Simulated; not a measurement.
# Ge2Bi: one candidate structure, part 4 of 4

Aim: relax Ge2Bi from this start, CaCl2 type (Pnnm, No. 58), and see where it ends.

DFT PBE, scalar-relativistic, plane waves, PAW.

## (5) A further run, with the input changed

File input.yaml:

```yaml
crystal:
  lattice:
    - [5.6972274969, 0.0, 0.0]
    - [0.0, 7.2347762435, 0.0]
    - [0.0, 0.0, 4.1925723908]
  atoms:
    - { symbol: ge, position: [0.3346799214, 0.8868580853, 0.5] }
    - { symbol: Ge, position: [0.8346799214, 0.6131419147, 0.0] }
    - { symbol: Ge, position: [0.6653200786, 0.1131419147, 0.5] }
    - { symbol: Ge, position: [0.1653200786, 0.3868580853, 0.0] }
    - { symbol: Bi, position: [0.5, 0.5, 0.5] }
    - { symbol: Bi, position: [0.0, 0.0, 0.0] }
basis:
  ecutwfc: 420
kpoints:
  mp_grid: { grid: [8, 6, 10] }
hamiltonian:
  xc: pbe
scf:
  occupations: { method: gaussian, width: 0.1 }
  max_iter: 80
output:
  forces: true
  eigenvalues: true
  stress: true
```

Command:

```bash
$ dft run input.yaml --threads 1 --pin off --max-ram 2560MiB --backend cpu --events-out ev --progress --plain --runs-dir out
```

Standard output:

```text
Error: YAML parse error: error: line 7 column 17: `ge` is not an element symbol (H … Og, case-exact)
 --> <input>:7:17
  |
5 |     - [0.0, 0.0, 4.1925723908]
6 |   atoms:
7 |     - { symbol: ge, position: [0.3346799214, 0.8868580853, 0.5] }
  |                 ^ `ge` is not an element symbol (H … Og, case-exact)
8 |     - { symbol: Ge, position: [0.8346799214, 0.6131419147, 0.0] }
9 |     - { symbol: Ge, position: [0.6653200786, 0.1131419147, 0.5] }
  |
```

Wall time 0.02 s (1 thread of Arm Neoverse V2, shared host); peak memory 0.02 GiB.

## (6) What went wrong

Nothing was computed: the input was turned down at the start. The line that matters: «line 7 column 17: `ge` is not an element symbol (H … Og, case-exact)»

One of the atoms is labelled with something that isn't a chemical symbol in the accepted spelling.

The cure: write the element's symbol correctly.

## (7) Results

This closing draws on all 4 parts. Changes of volume or cell count from the first structure of part 1.

Formation energies count from the elements, computed with the same settings in runs not shown here.

```
                          quantity                                                                      value
                              cell  a = 5.697 Å, b = 7.235 Å, c = 4.193 Å, α = 90.00°, β = 90.00°, γ = 90.00°
                       space group                                                              Pnnm (No. 58)
                            volume                                                              28.80 Å³/atom
                   gap on the mesh                                                               none (metal)
formation energy from the elements                                                             +0.384 eV/atom
```

What this shows: The space group stayed Pnnm, and from the first guess the volume went from 23.25 to 28.80 Å³/atom. The formation energy of +0.38 eV/atom is positive, so the elements lie lower than this structure; another structure of the compound can lie lower. Spin-orbit coupling is left out for Bi.
